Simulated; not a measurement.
# Ti3SnO8: the cell at several levels of theory

Aim: relax Ti3SnO8 in the rutile host structure with PBE, r2SCAN and PBEsol and see how far the functionals disagree on the cell. This is a trial cell built on a prototype, not taken from a measured structure, and it needn't be the compound's ground state.

Program: an electronic-structure code. PAW datasets, plane waves, zero pressure. (Calculated; spin-unpolarised; the phase may be known or hypothetical.)

### Step 1. The cell

This is the cell as the run starts from it, not yet at rest; its lengths are not the crystal's.

Space group Cmmm (No. 65), orthorhombic; a = 7.028 Å, b = 7.028 Å, c = 6.691 Å in the conventional setting, 13.77 Å³ an atom. Around Ti lie 6 O at 2.15–2.16 Å; around O lie 3 Ti at 2.15–2.16 Å; around O lie 2 Ti at 2.15–2.16 Å and 1 Sn at 2.16 Å; around Sn lie 6 O at 2.15–2.16 Å.

Structure file:

```
CELL_PARAMETERS angstrom
3.51396 -3.51396 0.00000
3.51396 3.51396 0.00000
0.00000 0.00000 6.69055
ATOMIC_POSITIONS crystal
Ti 0.50000 0.50000 0.00000
Ti 0.00000 0.00000 0.75000
O 0.19403 0.19403 0.00000
O 0.80597 0.80597 0.00000
O 0.69403 0.30597 0.75000
O 0.30597 0.69403 0.75000
Sn 0.50000 0.50000 0.50000
Ti 0.00000 0.00000 0.25000
O 0.19403 0.19403 0.50000
O 0.80597 0.80597 0.50000
O 0.69403 0.30597 0.25000
O 0.30597 0.69403 0.25000
```

### Step 2. Relaxing with PBE

The input, input.yaml:

```yaml
crystal:
  lattice:
    - [3.51395912, -3.51395912, 0.0]
    - [3.51395912, 3.51395912, 0.0]
    - [0.0, 0.0, 6.69055293]
  atoms:
    - { symbol: Ti, position: [0.5, 0.5, 0.0] }
    - { symbol: Ti, position: [0.0, 0.0, 0.75] }
    - { symbol: O, position: [0.1940277, 0.1940277, 0.0] }
    - { symbol: O, position: [0.8059723, 0.8059723, 0.0] }
    - { symbol: O, position: [0.6940277, 0.3059723, 0.75] }
    - { symbol: O, position: [0.3059723, 0.6940277, 0.75] }
    - { symbol: Sn, position: [0.5, 0.5, 0.5] }
    - { symbol: Ti, position: [0.0, 0.0, 0.25] }
    - { symbol: O, position: [0.1940277, 0.1940277, 0.5] }
    - { symbol: O, position: [0.8059723, 0.8059723, 0.5] }
    - { symbol: O, position: [0.6940277, 0.3059723, 0.25] }
    - { symbol: O, position: [0.3059723, 0.6940277, 0.25] }
kpoints:
  mp_grid: { grid: [6, 6, 4] }
hamiltonian:
  xc: pbe
scf:
  occupations: { method: fermi_dirac, width: 0.02 }
relax:
  f_tol: 0.005
  cell: {}
output:
  write_density: true
  write_potential: true
  elf: true
  volumetric_format: npy
```

Standard output:

```text
Engine: dft, x86_64-unknown-linux-gnu
Pseudopotentials: kind: paw
Pseudopotential: Ti, paw, valence charge 12, recommended cutoff 420 eV (normal), Ti.paw
Pseudopotential: O, paw, valence charge 6, recommended cutoff 420 eV (normal), O.paw
Pseudopotential: Sn, paw, valence charge 14, recommended cutoff 420 eV (normal), Sn.paw
Functional definition: PBE
  parameter kappa = 0.804
  parameter beta = 0.06672455060314922
  exchange = pbe_x(kappa = kappa, mu = beta*pi^2/3)
  correlation = pbe_c(beta = beta)
Crystal: 12 atoms, lattice volume = 165.229 Å³
Basis set: ecut = 420 eV, 3219 PW (Γ), exchange–correlation on 72×72×90 points (8 copies of the dense FFT grid, shifted against one another)
Bands: 61, of which v1, the nominal top of the filled ones, is band 49 counted from 1 (48 counted from 0)
Symmetry: 8 space group operations
Space group: Cmmm (ITA 65), of the structure as read, at distance tolerance 5.5e-5 Å
k-points: 39 of 144
Non-local potential: Ti, projectors of the file, l = 0: 3, l = 1: 2, l = 2: 3, l = 3: 1
Non-local potential: O, projectors of the file, l = 0: 2, l = 1: 2, l = 2: 1
Non-local potential: Sn, projectors of the file, l = 0: 2, l = 1: 2, l = 2: 2, l = 3: 2
PAW form: soft (Blöchl's): semilocal exchange-correlation on the pseudo side does not see the compensation charge
PAW one-centre angular grid: Ti, 590 points (default); XC on 64 Gauss nodes
PAW one-centre angular grid: O, 110 points (default); XC on 64 Gauss nodes
PAW one-centre angular grid: Sn, 590 points (default); XC on 64 Gauss nodes
Initial density: superposition of atomic densities (neutral atoms: chi_scale 0, normalization atom), corrected by the library's trained network
Initial wavefunctions: pseudopotential atomic-orbital guess
Functional: x = pbe(κ = 0.804, μ = 0.2195149727645171), c = pbe(β = 0.06672455060314922)
SCF iter   1: F=—  HF=-18070.689910 eV  |F-HF|=—  |Δ(HF+E_count)|=         —  Δρ=4.78e-3  dr2=3.42e-2  ethr=1.77e-3  ⟨swp⟩=5.1  Hψ=8855  notcnv=0
preconditioner: auto → Resta (q_TF=auto, 2.501 Å⁻¹)  ε∞=7.0  [insulator: Δε(μ)=1.141 eV  Ē_g=10.106 eV  σ=0.020 eV  W_gap=1.00  n_scr=36 (ndim 8)  ℏωp=24.9 eV  f_vac=0.054  D(μ)=0.00/eV (n_scr^D=0)  ε∞_Penn≈7.0]
SCF iter   2: F=—  HF=-18070.691000 eV  |F-HF|=—  |Δ(HF+E_count)|=   1.09e-3  Δρ=4.19e-3  dr2=2.64e-2  ethr=3.49e-5  ⟨swp⟩=2.9  Hψ=4642  notcnv=0  defer=97
SCF iter   3: F=—  HF=-18070.688416 eV  |F-HF|=—  |Δ(HF+E_count)|=   2.58e-3  Δρ=1.60e-3  dr2=2.10e-3  ethr=2.70e-5  ⟨swp⟩=2.0  Hψ=3521  notcnv=0  defer=97
SCF iter   4: F=—  HF=-18070.689156 eV  |F-HF|=—  |Δ(HF+E_count)|=   7.40e-4  Δρ=4.60e-4  dr2=4.37e-4  ethr=2.14e-6  ⟨swp⟩=2.0  Hψ=3551  notcnv=0  defer=97
SCF iter   5: F=—  HF=-18070.688511 eV  |F-HF|=—  |Δ(HF+E_count)|=   6.44e-4  Δρ=1.80e-4  dr2=4.72e-5  ethr=4.46e-7  ⟨swp⟩=2.0  Hψ=2976  notcnv=0  defer=97
SCF iter   6: F=—  HF=-18070.688765 eV  |F-HF|=—  |Δ(HF+E_count)|=   2.54e-4  Δρ=6.74e-5  dr2=8.21e-6  ethr=4.82e-8  ⟨swp⟩=2.0  Hψ=3173  notcnv=0  defer=97
SCF iter   7: F=—  HF=-18070.688768 eV  |F-HF|=—  |Δ(HF+E_count)|=   2.90e-6  Δρ=4.24e-5  dr2=3.26e-6  ethr=8.38e-9  ⟨swp⟩=2.0  Hψ=3399  notcnv=0  defer=97
SCF iter   8: F=—  HF=-18070.688768 eV  |F-HF|=—  |Δ(HF+E_count)|=   6.05e-8  Δρ=1.52e-5  dr2=3.59e-7  ethr=3.33e-9  ⟨swp⟩=2.0  Hψ=3179  notcnv=0  defer=97
SCF iter   9: F=—  HF=-18070.688769 eV  |F-HF|=—  |Δ(HF+E_count)|=   2.60e-7  Δρ=8.36e-6  dr2=1.33e-7  ethr=1.02e-10  ⟨swp⟩=9.5  Hψ=15646  notcnv=0
SCF iter  10: F=-18070.688769 eV  HF=-18070.688769 eV  |F-HF|=1.10e-8  |Δ(HF+E_count)|=   4.04e-8  Δρ=3.50e-6  dr2=2.31e-8  ethr=1.02e-10  ⟨swp⟩=9.3  Hψ=15444  notcnv=0
SCF 1 converged in 10 iterations: F = -18070.688769 eV  dr2 = 2.31e-8
relax step   1: F+E_penalty+E_count = -18070.68876876 eV  Δ(F+E_penalty+E_count) = +0.000e0 eV  max|allowed force component| = 1.643e0 eV/Å  Δτ_max = 0.0000 Å  P = -28.536 GPa  Ω = 165.229 Å³  (10 SCF iters, dr2 threshold 1.00e-7 eV, accepted)
[... from here on, the SCF cycles and remarks between the steps are left out ...]
relax step   2: F+E_penalty+E_count = -18073.74756083 eV  Δ(F+E_penalty+E_count) = -3.059e0 eV  max|allowed force component| = 7.621e-1 eV/Å  Δτ_max = 0.0413 Å  P = -16.510 GPa  Ω = 147.076 Å³  energy of the carried Pulay correction = +7.601e-2 eV  (9 SCF iters, dr2 threshold 1.20e-6 eV, accepted)
relax step   3: F+E_penalty+E_count = -18074.66027279 eV  Δ(F+E_penalty+E_count) = -9.127e-1 eV  max|allowed force component| = 4.308e-1 eV/Å  Δτ_max = 0.0532 Å  P = +4.072 GPa  Ω = 131.877 Å³  energy of the carried Pulay correction = +1.468e-1 eV  (7 SCF iters, dr2 threshold 1.20e-6 eV, accepted)
relax step   4: F+E_penalty+E_count = -18074.67802170 eV  Δ(F+E_penalty+E_count) = -1.775e-2 eV  max|allowed force component| = 1.756e-1 eV/Å  Δτ_max = 0.0214 Å  P = -0.616 GPa  Ω = 134.456 Å³  energy of the carried Pulay correction = +1.343e-1 eV  (8 SCF iters, dr2 threshold 1.20e-6 eV, accepted)
relax step   5: F+E_penalty+E_count = -18074.68618811 eV  Δ(F+E_penalty+E_count) = -8.166e-3 eV  max|allowed force component| = 6.462e-2 eV/Å  Δτ_max = 0.0104 Å  P = -0.195 GPa  Ω = 134.213 Å³  energy of the carried Pulay correction = +1.355e-1 eV  (6 SCF iters, dr2 threshold 1.20e-6 eV, accepted)
relax step   6: F+E_penalty+E_count = -18074.68731599 eV  Δ(F+E_penalty+E_count) = -1.128e-3 eV  max|allowed force component| = 3.984e-2 eV/Å  Δτ_max = 0.0026 Å  P = +0.072 GPa  Ω = 134.071 Å³  energy of the carried Pulay correction = +1.362e-1 eV  (5 SCF iters, dr2 threshold 7.81e-7 eV, accepted)
relax step   7: F+E_penalty+E_count = -18074.68707591 eV  Δ(F+E_penalty+E_count) = +2.401e-4 eV  max|allowed force component| = 2.240e-2 eV/Å  Δτ_max = 0.0023 Å  P = -0.000 GPa  Ω = 134.133 Å³  energy of the carried Pulay correction = +1.359e-1 eV  (5 SCF iters, dr2 threshold 9.92e-8 eV, accepted)
relax step   8: F+E_penalty+E_count = -18074.68714827 eV  Δ(F+E_penalty+E_count) = -7.236e-5 eV  max|allowed force component| = 1.920e-3 eV/Å  Δτ_max = 0.0014 Å  P = +0.003 GPa  Ω = 134.131 Å³  energy of the carried Pulay correction = +1.359e-1 eV  (5 SCF iters, dr2 threshold 3.13e-8 eV, accepted)
relax step   9: F+E_penalty+E_count = -18074.63922562 eV  Δ(F+E_penalty+E_count) = +4.792e-2 eV  max|allowed force component| = 1.540e-3 eV/Å  Δτ_max = 0.0000 Å  P = -0.718 GPa  Ω = 134.131 Å³  stress off target by 7.36e-1 GPa  SCF on the basis re-selected at this cell (its energy is not comparable with the rows above)  (9 SCF iters)
relax step  10: F+E_penalty+E_count = -18074.64265839 eV  Δ(F+E_penalty+E_count) = -3.433e-3 eV  max|allowed force component| = 5.070e-3 eV/Å  Δτ_max = 0.0016 Å  P = +0.038 GPa  Ω = 133.623 Å³  energy of the carried Pulay correction = +2.359e-3 eV  (6 SCF iters, dr2 threshold 1.20e-6 eV, accepted)
relax step  11: F+E_penalty+E_count = -18074.64254652 eV  Δ(F+E_penalty+E_count) = +1.119e-4 eV  max|allowed force component| = 1.322e-3 eV/Å  Δτ_max = 0.0003 Å  P = -0.000 GPa  Ω = 133.649 Å³  energy of the carried Pulay correction = +2.242e-3 eV  (6 SCF iters, dr2 threshold 1.61e-9 eV, accepted)
relax step  12: F+E_penalty+E_count = -18074.64021030 eV  Δ(F+E_penalty+E_count) = +2.336e-3 eV  max|allowed force component| = 1.310e-3 eV/Å  Δτ_max = 0.0000 Å  P = -0.022 GPa  Ω = 133.649 Å³  stress off target by 2.76e-2 GPa  SCF on the basis re-selected at this cell (its energy is not comparable with the rows above)  (6 SCF iters)
basis re-selected at this cell: Δ(F+E_penalty+E_count) = +2.336e-3 eV, ΔP = -0.022 GPa vs the last step (what re-selecting the basis moved, of the pressure what is left beyond the Pulay correction that the steps carried, after the strain that the cell walked since its last selection, with what the two solves' SCF thresholds leave and, on support functions, any second-order correction that the steps lacked; it is no measure of the basis error at this ecutwfc). This SCF's stress stands 2.76e-2 GPa from its target on what of the cell is left free (relax.cell.stress_tol is 5.00e-2 GPa) and its largest allowed force component is 1.31e-3 eV/Å (relax.f_tol is 5.00e-3 eV/Å): within both
SCF converged after 6 iterations
Free energy (F): -18074.640210 eV
Harris-Foulkes:  -18074.640210 eV  (|F-HF|=3.64e-12)
Internal energy: -18074.640210 eV  (E = F + TS)
E sigma→0 (E₀):  -18074.640210 eV
Fermi energy:    9.668238 eV
--- Per-component energies (eV) ---
  E_band       = -687.694996
  E_kinetic    = 2404.230386
  E_local      = -6172.068902  (includes V_loc(G=0)·N_el)
  E_nonlocal   = 361.185350
  E_hartree    = 2545.498615
  E_xc         = -1264.686077
  E_vxc        = -1215.449145  (∫ρ·V_xc dr)
  E_paw        = -8546.067391  (= ΣΔE_a)
  E_vpaw       = -1156.609953  (= ΣTr[D̂ρ^β])
  E_aug_tail   = 0.020221  (compensation charges beyond the density's cutoff)
  E_ewald      = -7402.752413
  E_smearing   = -0.000000  (= −TS)
  E_closure    = -0.000000  (closes the sum)
  Σ components = -18074.640210   (vs F -18074.640210, Δ=0.00e0)
--- Forces (eV/Å), atoms counted from 1 ---
  atom   1  Ti    -0.00000000     0.00000000     0.00000000
  atom   2  Ti     0.00000000     0.00000000    -0.00007737
  atom   3  O      0.00131008     0.00000000     0.00000000
  atom   4  O     -0.00131008     0.00000000     0.00000000
  atom   5  O      0.00000000     0.00079350     0.00041226
  atom   6  O      0.00000000    -0.00079350     0.00041226
  atom   7  Sn     0.00000000     0.00000000     0.00000000
  atom   8  Ti     0.00000000     0.00000000     0.00007737
  atom   9  O      0.00104494     0.00000000     0.00000000
  atom  10  O     -0.00104494     0.00000000     0.00000000
  atom  11  O      0.00000000     0.00079350    -0.00041226
  atom  12  O     -0.00000000    -0.00079350    -0.00041226
  max |Σ_I F_I| component: 2.17e-19 eV/Å
--- Stress (GPa, compression-positive) ---
       -0.027566       0.000000       0.000000
        0.000000      -0.019620       0.000000
        0.000000       0.000000      -0.017708
  P = ⅓ Tr σ = -0.0216 GPa (-0.216 kbar)
--- Band table (eV; the first three rows and the last of 39) ---
  k-point 0: bands = ["-48.1383", "-48.1290", "-48.1029", "-24.6084", "-24.4838", "-24.4044", "-24.3978", "-24.3038", "-24.2941", "-24.2897", "-24.2742", "-24.2450", "-11.9572", "-11.9406", "-11.4646", "-11.3929", "-11.3928", "-9.5366", "-8.2667", "-8.0837", "-7.9780", "-7.7812", "-7.5387", "-7.4727", "-7.2638", "1.5820", "3.8878", "4.1168", "4.4386", "4.5427", "4.6053", "5.0292", "5.1009", "5.2055", "5.4751", "5.4807", "5.8401", "6.1349", "6.1744", "6.4630", "6.5407", "6.9499", "7.0329", "7.3680", "7.4471", "7.8668", "8.2485", "8.2664", "8.8216", "10.5161", "11.1624", "11.2681", "11.4694", "11.6806", "11.7109", "11.8237", "12.3523", "12.8072", "12.8371", "13.7224", "13.7761"]
[... 3 lines left out ...]
--- Relaxed structure (10 steps of the walk, 10 accepted, 2 SCFs on fresh bases) ---
  F+E_penalty+E_count = -18074.64021030 eV   max|allowed force component| = 1.310e-3 eV/Å   (the final SCF, on the basis selected at the relaxed cell)
  cell:  # Å, volume = 133.6488 Å³
    - [3.316858874420474, -3.3169257395656095, 0.0]
    - [3.316858874420474, 3.3169257395656095, 0.0]
    - [0.0, 0.0, 6.073964319754862]
  atoms:
    - { symbol: Ti, position: [0.5, 0.5, 8.777692709516934e-21] }
    - { symbol: Ti, position: [6.170829741955024e-20, -2.0569432473183346e-20, 0.7555993237258197] }
    - { symbol: O, position: [0.1936257503567422, 0.1936257503567422, 8.777692709516934e-21] }
    - { symbol: O, position: [0.8063742496432574, 0.8063742496432574, 8.777692709516934e-21] }
    - { symbol: O, position: [0.69974363204222, 0.30025636795778, 0.7632229507334433] }
    - { symbol: O, position: [0.30025636795778, 0.69974363204222, 0.7632229507334433] }
    - { symbol: Sn, position: [0.5, 0.5, 0.5] }
    - { symbol: Ti, position: [6.170829741955019e-20, -2.05694324731834e-20, 0.24440067627418038] }
    - { symbol: O, position: [0.18677744777790714, 0.18677744777790714, 0.5] }
    - { symbol: O, position: [0.8132225522220927, 0.8132225522220927, 0.5] }
    - { symbol: O, position: [0.69974363204222, 0.30025636795778, 0.23677704926655674] }
    - { symbol: O, position: [0.30025636795778, 0.69974363204222, 0.23677704926655674] }
```

It took 40 s on 1 × NVIDIA H100 80GB HBM3 with 2 threads of AMD EPYC 7R13 (Zen 3), shared host; peak host memory 1.2 GiB.

The path of the relaxation:

| step | energy change (meV/atom) | largest force (eV/Å) | pressure (GPa) | volume (Å³/atom) |
| --- | --- | --- | --- | --- |
| 1 | 0.0 | 1.6426 | -28.54 | 13.769 |
| 2 | -254.9 | 0.7621 | -16.51 | 12.256 |
| 3 | -331.0 | 0.4308 | 4.07 | 10.990 |
| 4 | -332.4 | 0.1756 | -0.62 | 11.205 |
| 5 | -333.1 | 0.0646 | -0.20 | 11.184 |
| 6 | -333.2 | 0.0398 | 0.07 | 11.173 |
| 7 | -333.2 | 0.0224 | 0.00 | 11.178 |
| 8 | -333.2 | 0.0019 | 0.00 | 11.178 |
| 9 | -329.2 | 0.0015 | -0.72 | 11.178 |
| 10 | -329.5 | 0.0051 | 0.04 | 11.135 |
| 11 | -329.5 | 0.0013 | 0.00 | 11.137 |
| 12 | -329.3 | 0.0013 | -0.02 | 11.137 |

Steps 9, 12 solve the same cell on a plane-wave basis chosen anew, so the energy can jump there without a move.

The table lists every geometry solved, with passes on a fresh basis, whose energies don't compare exactly with the rows above.

```
                       before   after    change
                a (Å)   7.028   6.634   -5.61 %
                b (Å)   7.028   6.634   -5.61 %
                c (Å)   6.691   6.074   -9.22 %
     volume (Å³/atom)  13.769  11.137  -19.11 %
shortest distance (Å)   2.150   1.956   -9.06 %
          space group    Cmmm    Cmmm      same
```

The maps below are laid out on this run's own conventional cell (a, b, c = 6.634, 6.634, 6.074 Å).

Density in a lattice plane of the grid's cell (edges 6.63 and 6.07 Å, at 0.000 of the third edge), which holds Ti and O and Sn.

Values in e/Å³, 10 rows by 12 columns:
```
 0.71  0.71  1.81  1.16  0.28  0.90  3.39  0.90  0.28  1.16  1.81  0.71
 8.73  3.22  0.26  0.12  0.08  0.14  0.23  0.14  0.08  0.12  0.26  3.22
 7.90  2.79  0.25  0.12  0.08  0.18  0.29  0.18  0.08  0.12  0.25  2.79
 0.48  0.70  1.91  1.05  0.32  1.09  3.36  1.09  0.32  1.05  1.91  0.70
 0.24  1.35  7.13  4.09  0.70  4.36 16.25  4.36  0.70  4.09  7.13  1.35
 0.48  0.70  1.91  1.05  0.32  1.09  3.36  1.09  0.32  1.05  1.91  0.70
 7.90  2.79  0.25  0.12  0.08  0.18  0.29  0.18  0.08  0.12  0.25  2.79
 8.73  3.22  0.26  0.12  0.08  0.14  0.23  0.14  0.08  0.12  0.26  3.22
 0.71  0.71  1.81  1.16  0.28  0.90  3.39  0.90  0.28  1.16  1.81  0.71
 0.24  1.15  6.81  4.77  0.69  4.42 10.00  4.42  0.69  4.77  6.81  1.15
```
Columns run along the first of these edges and rows up along the second, over one cell in 12 and 10 even steps from the bottom left corner. Atoms in the plane (fractional): Ti at (0.50, 0.00), Ti at (0.00, 0.76), O at (0.19, 0.00), O at (0.81, 0.00), Sn at (0.50, 0.50), Ti at (0.00, 0.24), O at (0.19, 0.50), O at (0.81, 0.50).

ELF in the same plane.

Ten even steps from '0' (0.00) to '9' (0.82):
```
027988994276467249988972
333699972025552027999633
675246520000000002564257
047300000001110000000374
157300000011111000000375
774246421111211112464247
223799862122122126899732
038988984210001248988983
149844894200000249844894
038988984210001248988983
223799862122122126899732
774246421111211112464247
157300000011111000000375
047300000001110000000374
675246520000000002564257
333699972025552027999633
027988994276467249988972
149843894473037449834894
```
Columns run along the first of these edges and rows up along the second, over one cell in 24 and 18 even steps from the bottom left corner. Atoms in the plane (fractional): Ti at (0.50, 0.00), Ti at (0.00, 0.76), O at (0.19, 0.00), O at (0.81, 0.00), Sn at (0.50, 0.50), Ti at (0.00, 0.24), O at (0.19, 0.50), O at (0.81, 0.50).

Both are smooth fields of the valence electrons: close to the nuclei they are not physical.

The highest ELF values outside the cores: 0.84 in the shell around O, 0.6 Å from O.

[end of part 1 of 3]
